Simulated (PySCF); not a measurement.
# VI₅ (-3): ligand-field states, part 2 of 2

PySCF 2.14.0. Atoms count from 0. Earlier steps stand in the parts before.

## (5) Ligand-field states: state-averaged CASSCF (apical angle at 105°) in water

What the job is given:

```
{"job": {"kind": "lf", "basis": {"metal": "x2c-TZVPall", "ligand": "x2c-SVPall"}, "nevpt": true, "solvent": "water", "reuse": true}, "charge": -3, "metal": "V", "open_shell": "d3"}
V      0.000000     0.000000     0.000000
I      0.000000     0.000000     2.790000
I      2.694933     0.000000    -0.722105
I     -2.694933     0.000000    -0.722105
I      0.000000     2.694933    -0.722105
I     -0.000000    -2.694933    -0.722105
```

Level: state-averaged CASSCF of the metal d shell, SC-NEVPT2 on the averaged canonical orbitals, state-interaction spin-orbit coupling.

The log of the run:

```text
basis functions 228, electrons 291, active (3e, 5o)
start from the orbitals of the previous structure
stage 1: DIIS on the effective Fock matrix, level shift 0.30
cycle   1  E = -36505.7144284613  dE = -3.651e+04  max|g| = 2.714e+00
cycle   2  E = -36508.6833388993  dE = -2.969e+00  max|g| = 5.058e-01
cycle   3  E = -36509.0497794569  dE = -3.664e-01  max|g| = 2.351e-01
cycle   4  E = -36509.0892821639  dE = -3.950e-02  max|g| = 2.027e-01
cycle   5  E = -36509.1366705165  dE = -4.739e-02  max|g| = 1.163e-01
cycle   6  E = -36509.1540224493  dE = -1.735e-02  max|g| = 6.555e-02
cycle   7  E = -36509.1609349502  dE = -6.913e-03  max|g| = 4.027e-02
cycle   8  E = -36509.1621504994  dE = -1.216e-03  max|g| = 3.229e-02
cycle   9  E = -36509.1626749246  dE = -5.244e-04  max|g| = 2.450e-02
cycle  10  E = -36509.1631869526  dE = -5.120e-04  max|g| = 2.249e-02
cycle  11  E = -36509.1633544815  dE = -1.675e-04  max|g| = 1.914e-02
cycle  12  E = -36509.1634852562  dE = -1.308e-04  max|g| = 1.591e-02
cycle  13  E = -36509.1636427465  dE = -1.575e-04  max|g| = 1.237e-02
cycle  14  E = -36509.1637515898  dE = -1.088e-04  max|g| = 9.753e-03
cycle  15  E = -36509.1637962502  dE = -4.466e-05  max|g| = 8.411e-03
cycle  16  E = -36509.1638132117  dE = -1.696e-05  max|g| = 7.666e-03
cycle  17  E = -36509.1638242722  dE = -1.106e-05  max|g| = 8.616e-03
cycle  18  E = -36509.1638303952  dE = -6.123e-06  max|g| = 7.281e-03
cycle  19  E = -36509.1638518447  dE = -2.145e-05  max|g| = 8.478e-03
cycle  20  E = -36509.1638640725  dE = -1.223e-05  max|g| = 7.333e-03
cycle  21  E = -36509.1638717684  dE = -7.696e-06  max|g| = 6.144e-03
cycle  22  E = -36509.1638658476  dE =  5.921e-06  max|g| = 6.810e-03
cycle  23  E = -36509.1638514035  dE =  1.444e-05  max|g| = 7.807e-03
cycle  24  E = -36509.1638534265  dE = -2.023e-06  max|g| = 7.238e-03
cycle  25  E = -36509.1638403642  dE =  1.306e-05  max|g| = 8.173e-03
cycle  26  E = -36509.1638229981  dE =  1.737e-05  max|g| = 9.241e-03
stage 2: quasi-Newton rotations from the point of smallest gradient
cycle  28  E = -36509.1639538470  dE = -8.208e-05  max|g| = 1.161e-03
cycle  29  E = -36509.1639591598  dE = -5.313e-06  max|g| = 3.439e-04
cycle  30  E = -36509.1639595701  dE = -4.103e-07  max|g| = 1.114e-04
cycle  31  E = -36509.1639595974  dE = -2.739e-08  max|g| = 3.539e-05
cycle  32  E = -36509.1639596003  dE = -2.852e-09  max|g| = 9.844e-06
converged average energy = -36509.1639596003

 mult deg   label        CASSCF/cm-1   NEVPT2/cm-1
   4   1   4B1                 0.0           0.0
   4   2   4E               2542.9        2914.1
   4   1   4A2              6438.1        7443.9
   4   1   4B2              6850.0        8501.9
   4   2   4E               8103.5        9880.2
   2   1   2A1             14973.0       13304.1
   2   1   2B1             15179.1       13556.6
   2   2   2E              15387.1       13833.0
   2   1   2A2             15947.0       14380.7
   2   1   2A1             16518.5       15050.5
   4   1   4A2             16999.8       15398.0
   2   2   2E              16874.4       15511.6
   2   1   2B2             17776.4       16639.4
   2   2   2E              19639.7       17724.2
   4   2   4E              19443.0       18169.5
   2   1   2B2             20674.8       19015.4
   2   2   2E              21183.0       19507.3
   2   1   2A2             21100.4       20229.9
   2   1   2B1             22703.5       21006.8
   2   1   2A1             23059.0       21997.0
   2   1   2B2             23775.6       22050.3
   2   1   2A2             23409.8       22449.4
   2   2   2E              23798.4       23004.1
   2   2   2E              24844.3       24807.3
   2   1   2A2             25258.0       25126.3
   2   1   2B1             26800.0       26171.3
   2   2   2E              28406.6       27972.1
   2   1   2A1             30402.4       30319.2
   2   1   2B2             35075.0       30727.8
   2   1   2B1             35273.3       31471.9
   2   2   2E              35712.1       31988.6
   2   1   2A2             36029.7       32534.4
   2   2   2E              36832.9       33201.2
   2   1   2A1             52016.3       44279.4
   2   2   2E              53393.1       46055.5
   2   1   2B1             54590.4       46939.7
   2   1   2B2             57013.7       50533.0

spin-orbit levels / cm-1
      0.00  x2  4B1 1.00
      1.70  x2  4B1 1.00
   2817.30  x2  4E 1.00
   2886.35  x2  4E 1.00
   2952.61  x2  4E 1.00
   3016.83  x2  4E 1.00
   7443.68  x2  4A2 1.00
   7446.46  x2  4A2 1.00
   8488.04  x2  4B2 0.99
   8500.47  x2  4B2 0.99
   9841.15  x2  4E 1.00
   9881.32  x2  4E 0.99
   9911.12  x2  4E 0.99
   9938.55  x2  4E 1.00
  13305.88  x2  2A1 0.99
  13545.97  x2  2B1 0.95 2E 0.05
  13824.42  x2  2E 0.98
  13857.15  x2  2E 0.95 2B1 0.05
  14386.05  x2  2A2 0.99
  15057.74  x2  2A1 0.97
  15391.18  x2  4A2 0.94 2E 0.05
  15401.65  x2  4A2 0.99
  15479.71  x2  2E 0.94 4A2 0.06
  15564.65  x2  2E 0.98
  16648.59  x2  2B2 1.00
  17697.53  x2  2E 0.98
  17760.33  x2  2E 0.98
  18118.20  x2  4E 1.00
  18155.41  x2  4E 0.98
  18189.65  x2  4E 0.98
```

Wall time 2.5 min (1 thread of Arm Neoverse N1, shared host); peak memory 0.77 GiB.

In short:

| quantity | value |
| --- | --- |
| spin-orbit constant ζ | 110 cm⁻¹ |

Powder susceptibility:

| T (K) | χT (cm³ K/mol) | μ(eff) |
| --- | --- | --- |
| 2 | 1.687 | 3.67 |
| 20 | 1.781 | 3.77 |
| 100 | 1.818 | 3.81 |
| 300 | 1.905 | 3.90 |

## (6) Ligand-field states: state-averaged CASSCF (apical angle at 110°) in water

What the job is given:

```
{"job": {"kind": "lf", "basis": {"metal": "x2c-TZVPall", "ligand": "x2c-SVPall"}, "nevpt": true, "solvent": "water", "reuse": true}, "charge": -3, "metal": "V", "open_shell": "d3"}
V      0.000000     0.000000     0.000000
I      0.000000     0.000000     2.790000
I      2.621742     0.000000    -0.954236
I     -2.621742     0.000000    -0.954236
I      0.000000     2.621742    -0.954236
I     -0.000000    -2.621742    -0.954236
```

With the program's defaults for keys left out, this is: state-averaged CASSCF of the metal d shell, SC-NEVPT2 on the averaged canonical orbitals, state-interaction spin-orbit coupling.

The log of the run:

```text
basis functions 228, electrons 291, active (3e, 5o)
start from the orbitals of the previous structure
stage 1: DIIS on the effective Fock matrix, level shift 0.30
cycle   1  E = -36507.7514226313  dE = -3.651e+04  max|g| = 1.330e+00
cycle   2  E = -36508.9651587219  dE = -1.214e+00  max|g| = 3.756e-01
cycle   3  E = -36509.1135801574  dE = -1.484e-01  max|g| = 1.488e-01
cycle   4  E = -36509.1364711045  dE = -2.289e-02  max|g| = 6.204e-02
cycle   5  E = -36509.1487313629  dE = -1.226e-02  max|g| = 3.691e-02
cycle   6  E = -36509.1509038316  dE = -2.172e-03  max|g| = 2.058e-02
cycle   7  E = -36509.1517701311  dE = -8.663e-04  max|g| = 1.162e-02
cycle   8  E = -36509.1521119722  dE = -3.418e-04  max|g| = 6.105e-03
cycle   9  E = -36509.1521560652  dE = -4.409e-05  max|g| = 5.078e-03
cycle  10  E = -36509.1521759757  dE = -1.991e-05  max|g| = 4.248e-03
cycle  11  E = -36509.1521924840  dE = -1.651e-05  max|g| = 4.158e-03
cycle  12  E = -36509.1522008457  dE = -8.362e-06  max|g| = 3.552e-03
cycle  13  E = -36509.1522107493  dE = -9.904e-06  max|g| = 3.137e-03
cycle  14  E = -36509.1522170535  dE = -6.304e-06  max|g| = 3.050e-03
cycle  15  E = -36509.1522236018  dE = -6.548e-06  max|g| = 2.903e-03
cycle  16  E = -36509.1522302306  dE = -6.629e-06  max|g| = 2.314e-03
cycle  17  E = -36509.1522323881  dE = -2.158e-06  max|g| = 2.083e-03
cycle  18  E = -36509.1522327095  dE = -3.214e-07  max|g| = 1.785e-03
cycle  19  E = -36509.1522322114  dE =  4.981e-07  max|g| = 2.213e-03
cycle  20  E = -36509.1522320614  dE =  1.500e-07  max|g| = 2.866e-03
cycle  21  E = -36509.1522299515  dE =  2.110e-06  max|g| = 2.959e-03
cycle  22  E = -36509.1522265610  dE =  3.390e-06  max|g| = 3.267e-03
cycle  23  E = -36509.1522206780  dE =  5.883e-06  max|g| = 4.058e-03
cycle  24  E = -36509.1522113032  dE =  9.375e-06  max|g| = 3.876e-03
cycle  25  E = -36509.1521966117  dE =  1.469e-05  max|g| = 4.501e-03
cycle  26  E = -36509.1521815639  dE =  1.505e-05  max|g| = 4.587e-03
stage 2: quasi-Newton rotations from the point of smallest gradient
cycle  28  E = -36509.1522427459  dE = -1.004e-05  max|g| = 6.477e-04
cycle  29  E = -36509.1522437047  dE = -9.588e-07  max|g| = 5.575e-04
cycle  30  E = -36509.1522439108  dE = -2.062e-07  max|g| = 3.676e-05
cycle  31  E = -36509.1522439181  dE = -7.276e-09  max|g| = 1.457e-05
cycle  32  E = -36509.1522439190  dE = -8.295e-10  max|g| = 3.279e-06
converged average energy = -36509.1522439190

 mult deg   label        CASSCF/cm-1   NEVPT2/cm-1
   4   1   4B1                 0.0           0.0
   4   2   4E               2008.1        2348.6
   4   1   4A2              5677.7        6780.3
   4   1   4B2              6557.1        8187.9
   4   2   4E               7313.9        9028.8
   2   1   2A1             14843.4       13259.7
   2   1   2B1             15042.8       13454.6
   2   2   2E              15056.7       13466.6
   2   1   2A1             15797.6       14135.9
   2   1   2A2             15829.4       14297.4
   4   1   4A2             16469.8       14671.0
   2   2   2E              16348.8       14995.0
   2   1   2B2             17168.5       16052.3
   4   2   4E              18638.6       17296.6
   2   2   2E              19511.1       17602.5
   2   1   2B2             20409.1       18646.3
   2   2   2E              20629.6       19026.5
   2   1   2A2             20858.7       20024.9
   2   1   2B1             22460.6       20862.4
   2   1   2A1             22545.9       21565.0
   2   1   2B2             23254.6       21586.1
   2   1   2A2             22623.6       21711.6
   2   2   2E              23103.9       22191.5
   2   1   2A2             24317.8       23959.4
   2   2   2E              24072.1       23969.7
   2   1   2B1             25662.1       24867.1
   2   2   2E              27443.3       26954.5
   2   1   2A1             29156.5       28999.6
   2   1   2B2             34663.2       30374.0
   2   1   2B1             34637.9       30754.4
   2   2   2E              35057.8       31250.2
   2   1   2A2             35206.5       31559.8
   2   2   2E              36080.9       32400.5
   2   1   2A1             51547.8       43679.3
   2   2   2E              52774.0       45309.3
   2   1   2B1             53635.4       45895.2
   2   1   2B2             55696.8       48995.3

spin-orbit levels / cm-1
      0.00  x2  4B1 1.00
      2.32  x2  4B1 1.00
   2249.32  x2  4E 1.00
   2321.04  x2  4E 1.00
   2389.65  x2  4E 1.00
   2455.98  x2  4E 1.00
   6780.13  x2  4A2 1.00
   6783.80  x2  4A2 1.00
   8166.46  x2  4B2 0.97
   8184.38  x2  4B2 0.99
   8989.90  x2  4E 0.99
   9036.37  x2  4E 0.97
   9065.29  x2  4E 0.99
   9092.22  x2  4E 1.00
  13258.15  x2  2A1 0.97 2E 0.03
  13402.08  x2  2B1 0.59 2E 0.40
  13452.87  x2  2E 0.95 2A1 0.03
  13542.45  x2  2E 0.59 2B1 0.40
  14136.65  x2  2A1 0.91 2A2 0.07
  14318.05  x2  2A2 0.93 2A1 0.06
  14670.56  x2  4A2 1.00
  14676.10  x2  4A2 1.00
  14963.52  x2  2E 0.99
  15041.69  x2  2E 0.99
  16062.58  x2  2B2 1.00
  17244.16  x2  4E 1.00
  17265.98  x2  4E 0.96 2E 0.03
  17299.48  x2  4E 0.94 2E 0.06
  17357.63  x2  4E 1.00
  17597.09  x2  2E 0.93 4E 0.06
```

Wall time 2.5 min (1 thread of Arm Neoverse N1, shared host); peak memory 0.77 GiB.

From this job:

| quantity | value |
| --- | --- |
| spin-orbit constant ζ | 110 cm⁻¹ |

Powder susceptibility:

| T (K) | χT (cm³ K/mol) | μ(eff) |
| --- | --- | --- |
| 2 | 1.610 | 3.59 |
| 20 | 1.761 | 3.75 |
| 100 | 1.806 | 3.80 |
| 300 | 1.911 | 3.91 |

## (7) The runs side by side

From the NEVPT2 states (cm⁻¹; the spread is that of the fitted one-electron ligand-field levels):

| step | setting | ground state | next state | orbital spread | Racah B | ζ | μ(eff), 300 K |
| --- | --- | --- | --- | --- | --- | --- | --- |
| 2 | as given | 4B1 | 4E at 3394 | 7987 | 727 | 110 | 3.90 |
| 3 | apical angle at 90 | 4B1 | 4E at 4196 | 8400 | 738 | 113 | 3.89 |
| 4 | apical angle at 95 | 4B1 | 4E at 3820 | 8169 | 733 | 111 | 3.90 |
| 5 | apical angle at 105 | 4B1 | 4E at 2914 | 7732 | 718 | 110 | 3.90 |
| 6 | apical angle at 110 | 4B1 | 4E at 2349 | 7426 | 709 | 110 | 3.91 |

## (8) Outcome

The summary covers parts 1 to 2.

| quantity | value |
| --- | --- |
| spin-orbit constant ζ (step 2, state-averaged CASSCF in water) | 110 cm⁻¹ |
| ground multiplicity, μ(eff) at 300 K (step 2, 5 donors at 2.79 Å) | 4, 3.90 μB |
| ground multiplicity, μ(eff) at 300 K (step 3, 5 donors at 2.79 Å) | 4, 3.89 μB |
| ground multiplicity, μ(eff) at 300 K (step 4, 5 donors at 2.79 Å) | 4, 3.90 μB |
| ground multiplicity, μ(eff) at 300 K (step 5, 5 donors at 2.79 Å) | 4, 3.90 μB |
| ground multiplicity, μ(eff) at 300 K (step 6, 5 donors at 2.79 Å) | 4, 3.91 μB |

**Reading.** In step 2, χT goes from 1.73 at 2 K to 1.90 cm³ K/mol at 300 K, as higher levels fill or mix in. The spread of the ligand-field levels runs from 7426 cm⁻¹ (apical angle at 110) to 8400 cm⁻¹ (apical angle at 90); μ(eff) at 300 K: 3.89 to 3.91 μB.
